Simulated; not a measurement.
# MoOs: from a guess to a relaxed structure, part 3 of 3

The task: take a trial cell of MoOs to zero force and stress.

DFT PBE, scalar-relativistic, plane waves, PAW. Earlier steps stand in the parts before.

### Step 4. Coarse relaxation, continued

The end of the coarse run is the new start.

The input, input.yaml:

```yaml
crystal:
  lattice:
    - [3.4392029545, 0.0, 0.0]
    - [0.0, 3.4392029545, 0.0]
    - [0.0, 0.0, 23.8]
  atoms:
    - { symbol: Mo, position: [0.5, 0.5, 0.2941176471] }
    - { symbol: Os, position: [0.0, 0.0, 0.2941176471] }
  periodic: [true, true, false]
basis:
  ecutwfc: 420
kpoints:
  mp_grid: { grid: [6, 6, 1] }
hamiltonian:
  xc: pbe
scf:
  occupations: { method: gaussian, width: 0.1 }
  lower_state_search: "off"
output:
  forces: true
  stress: true
  eigenvalues: true
relax:
  adjacent_minimum: "off"
  f_tol: 0.04
  max_steps: 70
  cell: { stress_2d_tol: 0.16 }
```

Launch:

```bash
dft run input.yaml --threads 1 --pin off --max-ram 2048MiB --backend cpu --events-out ev --progress --plain --runs-dir out
```

The log of the run, shortened:

```text
[...]
relax step   3: F+E_penalty+E_count = -16335.75924938 eV  Δ(F+E_penalty+E_count) = -1.810e-5 eV  max|allowed force component| = 2.414e-26 eV/Å  Δτ_max = 0.0000 Å  P = -0.039 N/m  Ω = 282.035 Å³  fix = [c, alpha, beta]  reactions: c -0.000 N/m  stress off target by 3.89e-2 N/m on what of [...]
SCF converged after 5 iterations
Free energy (F): -16335.759249 eV
[...]
E sigma→0 (E₀):  -16335.748816 eV
[...]
  F+E_penalty+E_count = -16335.75924938 eV   max|allowed force component| = 2.414e-26 eV/Å   (the final SCF, on the basis selected at the relaxed cell)
  cell:  # Å, volume = 282.0347 Å³
    - [3.4424117477291967, 4.0425998884331685e-34, 0.0]
    - [4.0425998884331685e-34, 3.4424117477291967, 0.0]
    - [0.0, 0.0, 23.8]
  atoms:
    - { symbol: Mo, position: [0.49999999999999994, 0.49999999999999994, 0.29411764710000005] }
    - { symbol: Os, position: [4.3749461400171284e-36, -8.749892280034257e-36, 0.29411764710000005] }
```

Run time: 25 s. Hardware: 1 thread of Arm Neoverse N1, shared host; peak memory 0.5 GiB.

### Step 5. Spin check on a coarse mesh

The input, input.yaml:

```yaml
crystal:
  lattice:
    - [3.4424117477, 0.0, 0.0]
    - [0.0, 3.4424117477, 0.0]
    - [0.0, 0.0, 23.8]
  atoms:
    - { symbol: Mo, position: [0.5, 0.5, 0.2941176471], spin: 1.0 }
    - { symbol: Os, position: [0.0, 0.0, 0.2941176471], spin: 1.0 }
  periodic: [true, true, false]
basis:
  ecutwfc: 420
kpoints:
  mp_grid: { grid: [6, 6, 1] }
hamiltonian:
  xc: pbe
scf:
  occupations: { method: gaussian, width: 0.1 }
  lower_state_search: "off"
output:
  forces: true
  stress: true
  eigenvalues: true
  populations: true
magnetization:
  spin_polarized: true
```

Launch:

```bash
dft run input.yaml --threads 1 --pin off --max-ram 2048MiB --backend cpu --events-out ev --progress --plain --runs-dir out
```

The log of the run, shortened:

```text
[...]
SCF converged after 18 iterations
Magnetization: 0.1618 μB (15.0809 up, 14.9191 down)
Absolute magnetization: 0.2453 μB (∫|ρ↑−ρ↓|, with the PAW one-centre terms)
Spin contamination: 0.0125 ħ² per cell (⟨S²⟩ above its minimum at these occupations)
Per-site moments (μB) at R_I (Å): [(0.12494021734264177, 1.004087984804398), (-0.03297829453697332, 1.004087984804398)]
Free energy (F): -16335.760077 eV
[...]
--- 2D stress c σ (N/m, compression-positive) ---
       -0.070919       0.000000       0.000000
        0.000000      -0.070919       0.000000
        0.000000       0.000000       0.000000
  P = ½ c Tr σ = -0.0709 N/m
--- Band table (eV; the first three rows and the last of 20) ---
[... band rows left out ...]
[...]
--- Löwdin populations: 2 sites ---
  site symbol       q [e]    m [muB]
     0     Mo     13.9461     0.1988
     1     Os     15.8842    -0.0496
  spilling = 0.005656 (of n_electrons = 30.000000)
```

Run time: 33 s. Hardware: 1 thread of Arm Neoverse N1, shared host; peak memory 0.54 GiB.

Site by site:

```
atom  moment in the atom's sphere (μB)  Löwdin electrons
 Mo1                              0.12             13.95
 Os2                             -0.03             15.88
```

The Löwdin counts miss 0.17 of the 30 electrons, which the atomic orbitals do not span, so they are no charges.

The same cell is solved with trial moments on Mo and Os. The largest site moment that stays is 0.12 μB and the cell's total 0.16 μB. The workflow keeps spin only above 0.25 μB on a site, so the next run goes without spin.

### Step 6. Full relaxation

The end of the coarse run is the new start.

The input, input.yaml:

```yaml
crystal:
  lattice:
    - [3.4424117477, 0.0, 0.0]
    - [0.0, 3.4424117477, 0.0]
    - [0.0, 0.0, 23.8]
  atoms:
    - { symbol: Mo, position: [0.5, 0.5, 0.2941176471] }
    - { symbol: Os, position: [0.0, 0.0, 0.2941176471] }
  periodic: [true, true, false]
basis:
  ecutwfc: 420
kpoints:
  mp_grid: { grid: [16, 16, 1] }
hamiltonian:
  xc: pbe
scf:
  occupations: { method: gaussian, width: 0.1 }
output:
  forces: true
  stress: true
  eigenvalues: true
  write_density: true
  write_potential: true
  elf: true
  volumetric_format: npy
relax:
  adjacent_minimum: "off"
  f_tol: 0.01
  max_steps: 80
  cell: { stress_2d_tol: 0.02 }
```

Launch:

```bash
dft run input.yaml --threads 1 --pin off --max-ram 2048MiB --backend cpu --events-out ev --progress --plain --runs-dir out
```

The log of the run:

```text
Warning: RAYON_NUM_THREADS=1 ignored (pool sized by the plan → 1); use --threads N
Engine: dft, aarch64-unknown-linux-gnu
Pseudopotentials: kind: paw
Pseudopotential: Mo, paw, valence charge 14, recommended cutoff 420 eV (normal), Mo.paw
Pseudopotential: Os, paw, valence charge 16, recommended cutoff 420 eV (normal), Os.paw
Functional definition: PBE
  parameter kappa = 0.804
  parameter beta = 0.06672455060314922
  exchange = pbe_x(kappa = kappa, mu = beta*pi^2/3)
  correlation = pbe_c(beta = beta)
Crystal: 2 atoms, lattice volume = 282.035 Å³
Basis set: ecut = 420 eV, 5483 PW (Γ), exchange–correlation on 48×48×320 points (8 copies of the dense FFT grid, shifted against one another)
Bands: 19, of which v1, the nominal top of the filled ones, is band 15 counted from 1 (14 counted from 0)
Symmetry: 16 space group operations
Space group: P4/mmm (ITA 123), of the structure as read, at distance tolerance 6.6e-5 Å
k-points: 45 of 256
Non-local potential: Mo, projectors of the file, l = 0: 3, l = 1: 2, l = 2: 2, l = 3: 1
Non-local potential: Os, projectors of the file, l = 0: 3, l = 1: 2, l = 2: 2, l = 3: 1
PAW form: soft (Blöchl's): semilocal exchange-correlation on the pseudo side does not see the compensation charge
PAW one-centre angular grid: Mo, 590 points (default); XC on 64 Gauss nodes
PAW one-centre angular grid: Os, 590 points (default); XC on 64 Gauss nodes
Initial density: superposition of atomic densities (neutral atoms: chi_scale 0, normalization atom), corrected by the library's trained network
Initial wavefunctions: pseudopotential atomic-orbital guess
Functional: x = pbe(κ = 0.804, μ = 0.2195149727645171), c = pbe(β = 0.06672455060314922)
SCF iter   1: F=—  HF=-16335.860142 eV  |F-HF|=—  |Δ(HF+E_count)|=         —  Δρ=8.19e-3  dr2=3.25e-1  ethr=1.77e-3  ⟨swp⟩=13.6  Hψ=16073  notcnv=0
automatic band count: the SCF goes on with 23 bands, as 19 were too few: the levels above may hold too much charge
preconditioner: auto → LDOS  [metal: Δε(μ)=0.066 eV  Ē_g=6.483 eV  σ=0.100 eV  W_gap=0.33  n_scr=26 (ndim 8)  ℏωp=8.3 eV  f_vac=0.796  D(μ)=1.34/eV (n_scr^D=6)  β→1.0]
SCF iter   2: F=—  HF=-16335.873039 eV  |F-HF|=—  |Δ(HF+E_count)|=   1.29e-2  Δρ=1.03e-2  dr2=5.72e-1  ethr=1.08e-3  ⟨swp⟩=3.3  Hψ=2397  notcnv=0  defer=123
SCF iter   3: F=—  HF=-16335.823859 eV  |F-HF|=—  |Δ(HF+E_count)|=   4.92e-2  Δρ=1.56e-3  dr2=1.42e-2  ethr=1.08e-3  ⟨swp⟩=2.8  Hψ=1529  notcnv=0  defer=123
SCF iter   4: F=—  HF=-16335.823229 eV  |F-HF|=—  |Δ(HF+E_count)|=   6.30e-4  Δρ=3.28e-4  dr2=6.18e-4  ethr=4.75e-5  ⟨swp⟩=3.2  Hψ=1676  notcnv=0  defer=124
SCF iter   5: F=—  HF=-16335.823374 eV  |F-HF|=—  |Δ(HF+E_count)|=   1.46e-4  Δρ=6.34e-5  dr2=7.88e-6  ethr=2.06e-6  ⟨swp⟩=3.4  Hψ=1875  notcnv=0  defer=124
SCF iter   6: F=—  HF=-16335.823441 eV  |F-HF|=—  |Δ(HF+E_count)|=   6.67e-5  Δρ=1.19e-5  dr2=4.14e-7  ethr=2.63e-8  ⟨swp⟩=4.0  Hψ=2271  notcnv=0  defer=124
iter 7 did not close the SCF: its close was put off until two iterations running show no level that it waits for move by more than its bar (scf_convergence_deferred on its scf_iter line)
SCF iter   7: F=-16335.823441 eV  HF=-16335.823441 eV  |F-HF|=4.00e-8  |Δ(HF+E_count)|=   3.56e-7  Δρ=3.44e-6  dr2=2.53e-8  ethr=3.33e-10  ⟨swp⟩=30.3  Hψ=12670  notcnv=0
iter 8 did not close the SCF: its close was put off until two iterations running show no level that it waits for move by more than its bar (scf_convergence_deferred on its scf_iter line)
SCF iter   8: F=-16335.823441 eV  HF=-16335.823441 eV  |F-HF|=2.69e-9  |Δ(HF+E_count)|=   4.56e-8  Δρ=1.03e-6  dr2=3.85e-9  ethr=8.44e-11  ⟨swp⟩=15.4  Hψ=8306  notcnv=0
SCF iter   9: F=-16335.823441 eV  HF=-16335.823441 eV  |F-HF|=1.75e-9  |Δ(HF+E_count)|=   2.92e-9  Δρ=3.21e-7  dr2=4.77e-10  ethr=1.28e-11  ⟨swp⟩=12.4  Hψ=7624  notcnv=0
SCF 1 converged in 9 iterations: F = -16335.823441 eV  dr2 = 4.77e-10
relax step   1: F+E_penalty+E_count = -16335.82344143 eV  Δ(F+E_penalty+E_count) = +0.000e0 eV  max|allowed force component| = 1.893e-29 eV/Å  Δτ_max = 0.0000 Å  P = -0.048 N/m  Ω = 282.035 Å³  fix = [c, alpha, beta]  reactions: c +0.000 N/m  (9 SCF iters, dr2 threshold 1.00e-7 eV, accepted)
Crystal: 2 atoms, lattice volume = 281.889 Å³
Bands: 23, of which v1, the nominal top of the filled ones, is band 15 counted from 1 (14 counted from 0)
Initial density: handed on by an earlier stage of this run
Initial wavefunctions: those handed on with the density
iter 1 solved again at ethr=2.04e-8 eV; its pass at ethr=3.10e-3 eV (dr2=6.13e-6 eV) is discarded
SCF iter   1: F=—  HF=-16335.823415 eV  |F-HF|=—  |Δ(HF+E_count)|=         —  Δρ=2.95e-5  dr2=5.48e-6  ethr=2.04e-8  ⟨swp⟩=4.3  Hψ=6213  notcnv=0
preconditioner: auto → LDOS  [metal: Δε(μ)=0.080 eV  Ē_g=6.339 eV  σ=0.100 eV  W_gap=0.40  n_scr=26 (ndim 8)  ℏωp=8.3 eV  f_vac=0.791  D(μ)=1.77/eV (n_scr^D=8)  β→1.0]
SCF iter   2: F=—  HF=-16335.823454 eV  |F-HF|=—  |Δ(HF+E_count)|=   3.91e-5  Δρ=3.37e-5  dr2=5.99e-6  ethr=1.83e-8  ⟨swp⟩=2.8  Hψ=1464  notcnv=0
SCF iter   3: F=—  HF=-16335.823454 eV  |F-HF|=—  |Δ(HF+E_count)|=   1.75e-7  Δρ=5.22e-6  dr2=1.45e-7  ethr=1.83e-8  ⟨swp⟩=1.9  Hψ=1166  notcnv=0
SCF iter   4: F=—  HF=-16335.823454 eV  |F-HF|=—  |Δ(HF+E_count)|=   8.33e-8  Δρ=1.58e-6  dr2=1.11e-8  ethr=4.82e-10  ⟨swp⟩=3.1  Hψ=1621  notcnv=0
iter 5 did not close the SCF: its close was put off until two iterations running show no level that it waits for move by more than its bar (scf_convergence_deferred on its scf_iter line)
SCF iter   5: F=-16335.823454 eV  HF=-16335.823454 eV  |F-HF|=2.36e-9  |Δ(HF+E_count)|=  9.57e-10  Δρ=2.53e-7  dr2=2.26e-10  ethr=1.90e-11  ⟨swp⟩=19.3  Hψ=9205  notcnv=0
iter 6 did not close the SCF: its close was put off until two iterations running show no level that it waits for move by more than its bar (scf_convergence_deferred on its scf_iter line)
SCF iter   6: F=-16335.823454 eV  HF=-16335.823454 eV  |F-HF|=0.00e0  |Δ(HF+E_count)|=   2.40e-9  Δρ=9.54e-8  dr2=2.49e-11  ethr=1.00e-12  ⟨swp⟩=10.3  Hψ=6981  notcnv=0
SCF iter   7: F=-16335.823454 eV  HF=-16335.823454 eV  |F-HF|=3.64e-12  |Δ(HF+E_count)|=  1.64e-11  Δρ=2.87e-8  dr2=2.40e-12  ethr=1.00e-12  ⟨swp⟩=8.7  Hψ=5959  notcnv=0
SCF 2 converged in 7 iterations: F = -16335.823454 eV  dr2 = 2.40e-12
relax step   2: F+E_penalty+E_count = -16335.82345383 eV  Δ(F+E_penalty+E_count) = -1.241e-5 eV  max|allowed force component| = 3.166e-26 eV/Å  Δτ_max = 0.0000 Å  P = +0.015 N/m  Ω = 281.889 Å³  energy of the carried Pulay correction = +6.168e-6 eV  fix = [c, alpha, beta]  reactions: c +0.000 N/m  (7 SCF iters, accepted)
Initial wavefunctions: pseudopotential atomic-orbital guess (no wavefunctions were taken with the density)
iter 1 solved again at ethr=1.82e-7 eV; its pass at ethr=3.10e-3 eV (dr2=5.46e-5 eV) is discarded
SCF iter   1: F=—  HF=-16335.823400 eV  |F-HF|=—  |Δ(HF+E_count)|=         —  Δρ=9.45e-7  dr2=2.25e-9  ethr=1.82e-7  ⟨swp⟩=7.0  Hψ=13633  notcnv=0
eigensolver tolerance schedule: the retry pair's looser diagonalisation over-reported the residual by 24264.84 of it (diagonalisation noise at an unbounded share of the residual, at the tolerance the schedule requests for it); recorded, not acted on — ethr = c·dr2/N_el stays at c = 1.0e-1
preconditioner: auto → LDOS  [metal: Δε(μ)=0.079 eV  Ē_g=6.339 eV  σ=0.100 eV  W_gap=0.40  n_scr=26 (ndim 8)  ℏωp=8.3 eV  f_vac=0.791  D(μ)=1.78/eV (n_scr^D=8)  β→1.0]
SCF iter   2: F=—  HF=-16335.823445 eV  |F-HF|=—  |Δ(HF+E_count)|=   4.52e-5  Δρ=1.19e-6  dr2=6.43e-9  ethr=7.50e-12  ⟨swp⟩=7.2  Hψ=4063  notcnv=0
SCF iter   3: F=—  HF=-16335.823445 eV  |F-HF|=—  |Δ(HF+E_count)|=  5.66e-10  Δρ=3.81e-7  dr2=3.79e-10  ethr=7.50e-12  ⟨swp⟩=1.8  Hψ=1235  notcnv=0
SCF iter   4: F=—  HF=-16335.823445 eV  |F-HF|=—  |Δ(HF+E_count)|=  3.04e-10  Δρ=2.07e-7  dr2=2.11e-10  ethr=1.26e-12  ⟨swp⟩=3.2  Hψ=1980  notcnv=0
SCF iter   5: F=—  HF=-16335.823445 eV  |F-HF|=—  |Δ(HF+E_count)|=  1.33e-10  Δρ=4.38e-8  dr2=6.12e-12  ethr=1.00e-12  ⟨swp⟩=1.9  Hψ=1347  notcnv=0
SCF iter   6: F=-16335.823445 eV  HF=-16335.823445 eV  |F-HF|=2.55e-11  |Δ(HF+E_count)|=  2.36e-11  Δρ=5.95e-9  dr2=1.26e-13  ethr=1.00e-12  ⟨swp⟩=16.7  Hψ=7964  notcnv=0
SCF 3 converged in 6 iterations: F = -16335.823445 eV  dr2 = 1.26e-13
relax step   3: F+E_penalty+E_count = -16335.82344490 eV  Δ(F+E_penalty+E_count) = +8.934e-6 eV  max|allowed force component| = 3.176e-26 eV/Å  Δτ_max = 0.0000 Å  P = +0.015 N/m  Ω = 281.889 Å³  fix = [c, alpha, beta]  reactions: c +0.000 N/m  stress off target by 1.53e-2 N/m on what of the cell is left free  SCF on the basis re-selected at this cell (its energy is not comparable with the rows above)  (6 SCF iters)
basis re-selected at this cell: Δ(F+E_penalty+E_count) = +8.934e-6 eV, ΔP = +0.000 N/m vs the last step (what re-selecting the basis moved, of the pressure what is left beyond the Pulay correction that the steps carried, after the strain that the cell walked since its last selection, with what the two solves' SCF thresholds leave and, on support functions, any second-order correction that the steps lacked; it is no measure of the basis error at this ecutwfc). This SCF's stress stands 1.53e-2 N/m from its target on what of the cell is left free (relax.cell.stress_2d_tol is 2.00e-2 N/m) and its largest allowed force component is 3.18e-26 eV/Å (relax.f_tol is 1.00e-2 eV/Å): within both
SCF converged after 6 iterations
Free energy (F): -16335.823445 eV
Harris-Foulkes:  -16335.823445 eV  (|F-HF|=2.55e-11)
Internal energy: -16335.814566 eV  (E = F + TS)
E sigma→0 (E₀):  -16335.819005 eV
Entropy (-TS):   -0.008879 eV (-4.439 meV/atom)
Fermi energy:    -5.235492 eV
--- Per-component energies (eV) ---
  E_band       = -970.695930
  E_kinetic    = 1002.469018
  E_local      = -38891.961484  (includes V_loc(G=0)·N_el)
  E_nonlocal   = 145.011501
  E_hartree    = 18818.144678
  E_xc         = -446.012333
  E_vxc        = -507.246158  (∫ρ·V_xc dr)
  E_paw        = -12214.368679  (= ΣΔE_a)
  E_vpaw       = -355.258136  (= ΣTr[D̂ρ^β])
  E_aug_tail   = -0.000025  (compensation charges beyond the density's cutoff)
  E_ewald      = 15250.902760
  E_smearing   = -0.008879  (= −TS)
  E_closure    = 0.000000  (closes the sum)
  Σ components = -16335.823445   (vs F -16335.823445, Δ=0.00e0)
--- Forces (eV/Å), atoms counted from 1 ---
  atom   1  Mo    -0.00000000     0.00000000     0.00000000
  atom   2  Os    -0.00000000     0.00000000     0.00000000
  max |Σ_I F_I| component: 2.74e-25 eV/Å
--- 2D stress c σ (N/m, compression-positive) ---
        0.015346      -0.000000       0.000000
       -0.000000       0.015346       0.000000
        0.000000       0.000000       0.000000
  P = ½ c Tr σ = 0.0153 N/m
--- Band table (eV; the first three rows and the last of 45) ---
  k-point 0: bands = ["-90.8902", "-66.4089", "-50.5591", "-50.5591", "-50.1362", "-40.5146", "-40.4255", "-40.4255", "-11.7015", "-11.5248", "-10.6438", "-7.6084", "-7.5667", "-7.5667", "-4.6341", "-3.6450", "-2.9078", "-2.9078", "-0.8019 (-0.8019°)", "-0.3639 (-0.3762°)", "-0.0115 (-0.0795°)", "0.8814", "1.1730"]
  k-point 1: bands = ["-90.8902", "-66.4091", "-50.5581", "-50.5577", "-50.1360", "-40.5146", "-40.4341", "-40.4305", "-11.6119", "-11.4528", "-10.5719", "-7.5760", "-7.5724", "-7.5347", "-4.7651", "-3.6831", "-2.9699", "-2.7881", "-0.9091 (-0.9091°)", "-0.3169 (-0.3291°)", "0.0533 (-0.0200°)", "0.9292", "1.2351"]
  k-point 2: bands = ["-90.8900", "-66.4097", "-50.5553", "-50.5536", "-50.1353", "-40.5147", "-40.4586", "-40.4446", "-11.3473", "-11.2386", "-10.3576", "-7.5865", "-7.4799", "-7.4393", "-5.0798", "-3.7966", "-3.1498", "-2.4960", "-1.2261 (-1.2261°)", "-0.1759 (-0.1876°)", "0.2417 (0.1526°)", "0.4859", "1.0722"]
  k-point 44: bands = ["-90.8873", "-66.4005", "-50.6283", "-50.6283", "-50.1259", "-40.5042", "-40.4604", "-40.4604", "-9.7495", "-9.3352", "-9.1607", "-9.1607", "-5.5986", "-5.4213", "-4.5905", "-4.1640", "-2.8270", "-2.8270", "-2.2653", "-2.2653", "1.3710", "1.9557", "4.2536"]
  ° read free of the cell's end (the report's vacuum.weakly_bound_levels)
--- Relaxed structure (2 steps of the walk, 2 accepted, 1 SCFs on fresh bases) ---
  F+E_penalty+E_count = -16335.82344490 eV   max|allowed force component| = 3.176e-26 eV/Å   (the final SCF, on the basis selected at the relaxed cell)
  cell:  # Å, volume = 281.8887 Å³
    - [3.4415205263258892, 6.318526176237715e-36, 0.0]
    - [6.318526176237715e-36, 3.4415205263258892, 0.0]
    - [0.0, 0.0, 23.8]
  atoms:
    - { symbol: Mo, position: [0.5, 0.5, 0.2941176471000001] }
    - { symbol: Os, position: [-2.185434049337398e-37, 6.28363963558109e-89, 0.2941176471000001] }
```

Run time: 2.6 min. Hardware: 1 thread of Arm Neoverse N1, shared host; peak memory 0.66 GiB.

Relaxation path:

```
step  energy from step 1 (eV/cell)  largest force component (eV/Å)  area (Å²)
   1                        0.0000                          0.0000     11.850
   2                        0.0000                          0.0000     11.844
   3                        0.0000                          0.0000     11.844
```

Step 1 is the start. The plane-wave basis is chosen anew at step 3, where the geometry repeats and the energy can jump.

```
                                                 before            after
                                 a (Å)            3.442            3.442
                                 b (Å)            3.442            3.442
                                 γ (°)             90.0             90.0
                        area (Å²/atom)             5.93             5.92
thickness between outermost nuclei (Å)             0.00             0.00
                 shortest distance (Å)            2.434            2.434
                           layer group  p4/mmm (No. 61)  p4/mmm (No. 61)
```

Density in a lattice plane of the grid's cell (edges 3.44 and 3.44 Å, at 0.294 of the third edge), which holds Mo and Os.

Values in e/Å³, 12 rows by 12 columns:
```
7.57 6.75 3.85 1.30 0.50 0.34 0.29 0.34 0.50 1.30 3.85 6.75
4.76 3.85 1.97 0.88 0.52 0.44 0.41 0.44 0.52 0.88 1.97 3.85
1.55 1.30 0.88 0.71 0.81 1.13 1.31 1.13 0.81 0.71 0.88 1.30
0.50 0.50 0.52 0.81 1.79 3.32 4.02 3.32 1.79 0.81 0.52 0.50
0.32 0.34 0.44 1.13 3.32 5.68 6.28 5.68 3.32 1.13 0.44 0.34
0.27 0.29 0.41 1.31 4.02 6.28 6.34 6.28 4.02 1.31 0.41 0.29
0.32 0.34 0.44 1.13 3.32 5.68 6.28 5.68 3.32 1.13 0.44 0.34
0.50 0.50 0.52 0.81 1.79 3.32 4.02 3.32 1.79 0.81 0.52 0.50
1.55 1.30 0.88 0.71 0.81 1.13 1.31 1.13 0.81 0.71 0.88 1.30
4.76 3.85 1.97 0.88 0.52 0.44 0.41 0.44 0.52 0.88 1.97 3.85
7.57 6.75 3.85 1.30 0.50 0.34 0.29 0.34 0.50 1.30 3.85 6.75
7.80 7.57 4.76 1.55 0.50 0.32 0.27 0.32 0.50 1.55 4.76 7.57
```
Columns run along the first of these edges and rows up along the second, over one cell in 12 and 12 even steps from the bottom left corner. Atoms in the plane (fractional): Mo at (0.50, 0.50), Os at (1.00, 0.00).

ELF in the same plane.

Ten even steps from '0' (0.18) to '9' (0.72):
```
357986321233333212368975
789986322222222222368998
888874322110001122347888
776643222110001122234667
433332222333333322223333
122222234667776643222222
222221247999999974212222
332211369998789996311223
432100369985458996300123
432100369863136896300123
432100369985458996300123
332211369998789996311223
222221247999999974212222
122222234667776643222222
433332222333333322223333
776643222110001122234667
888874322110001122347888
789986322222222222368998
357986321233333212368975
136886421234443212468863
```
Columns run along the first of these edges and rows up along the second, over one cell in 24 and 20 even steps from the bottom left corner. Atoms in the plane (fractional): Mo at (0.50, 0.50), Os at (1.00, 0.00).

Both are smooth fields of the valence electrons: close to the nuclei they are not physical.

### Step 7. Outcome

What follows sums up all 3 parts. Changes of volume or cell count from the first structure of part 1.

| quantity | value |
| --- | --- |
| symmetry at the end (tolerance 0.05 Å) | layer group p4/mmm (No. 61) |
| relaxed cell | a = 3.442 Å, b = 3.442 Å, γ = 90.0° |
| area | 5.92 Å²/atom |
| thickness between outermost nuclei | 0.00 Å |
| energy over the elements | +2.38 eV/atom |
| gap on the mesh | none (metal) |

What this shows: The layer group p4/mmm (No. 61) is kept, and the area per atom shrinks by 23.9 % from the first guess. With a positive formation energy it can't be a ground state. No finished test with a distortion of lower symmetry is shown, so the end may be a saddle point. The runs treat Os without spin-orbit coupling. Other magnetic orders were not searched. The last relaxation has no spin, and with this many d or unpaired electrons a magnetic state may lie lower.
